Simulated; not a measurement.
CH₄BNSSi, SMILES B[SiH2]SC#N: a rigid torsion scan, run with the program's Python interface.

`torsion.py`
```python
"""Rigid torsion scan of CH4BNSSi."""

import warnings

import dft as az
from ase import Atoms

warnings.simplefilter("ignore", az.DeckWarning)

atoms = Atoms(["B", "Si", "S", "C", "N", "H", "H", "H", "H"], positions=[
    (-1.2904, 0.5255, 0.5589),
    (0.1472, -0.6659, 0.705),
    (0.6462, -1.4207, -1.2476),
    (1.3549, 0.1558, -1.7788),
    (1.6777, 1.1658, -2.149),
    (-2.3632, 0.2177, 0.0878),
    (-1.1883, 1.6947, 0.8978),
    (-0.2046, -1.7652, 1.5673),
    (1.309, 0.0461, 1.3415),
])

# start the scan from a relaxed geometry
first = (
    az.Crystal.molecule_from_ase(atoms).calculation()
    .basis(gaussian="6-31G*")
    .functional("b3lyp", dispersion="d3bj")
    .accuracy("medium")
    .relax(force_tolerance=0.02, max_steps=80)
)
atoms.positions = first.run(threads=1, backend="cpu").report["positions_ang"]

start = atoms.get_dihedral(2, 1, 0, 5)
energies = {}
for turn in range(0, 360, 40):
    turned = atoms.copy()
    turned.set_dihedral(2, 1, 0, 5, start + turn, indices=[0, 5, 6])
    setup = az.Crystal.molecule_from_ase(turned).calculation()
    setup = setup.basis(gaussian="6-31G*")
    setup = setup.functional("b3lyp", dispersion="d3bj")
    setup = setup.accuracy("medium")
    energies[round((start + turn) % 360)] = setup.run(threads=1, backend="cpu").report["free_energy_ev"]
floor = min(energies.values())
print("dihedral S2-Si1-B0-H5 (deg)   E - E(min) (eV)")
for angle, e in sorted(energies.items()):
    print(f"{angle:8d} {(e - floor):14.3f}  " + "#" * int(30 * (e - floor) / max(max(energies.values()) - floor, 1e-9)))
```

Where along the turn do the lowest and the highest point lie, and how far apart are they?

The lowest point is at 42° and the highest at 322°, 0.119 eV (11.5 kJ/mol) above it, with the rest of the molecule held.

The output:

```console
$ python torsion.py
dihedral S2-Si1-B0-H5 (deg)   E - E(min) (eV)
       2          0.057  ##############
      42          0.000
      82          0.043  ##########
     122          0.107  ##########################
     162          0.096  ########################
     202          0.024  #####
     242          0.017  ####
     282          0.082  ####################
     322          0.119  ##############################
```

Caveats:
- These settings explore the input space; basis and method may be short of convergence.
- The scan is rigid and the energies are electronic, in a modest basis. With rigid groups the curve can differ much from the relaxed path, the start wasn't checked as a minimum of this torsion, and equivalent turns needn't return to the same energy.
- b3lyp holds the VWN-RPA fit, as in Gaussian; the form of ORCA and Turbomole is b3lyp5.
- Finished in 91 s on 1 thread of AMD EPYC 9B14 (Zen 4), with other jobs on the host, peak memory 0.27 GiB.
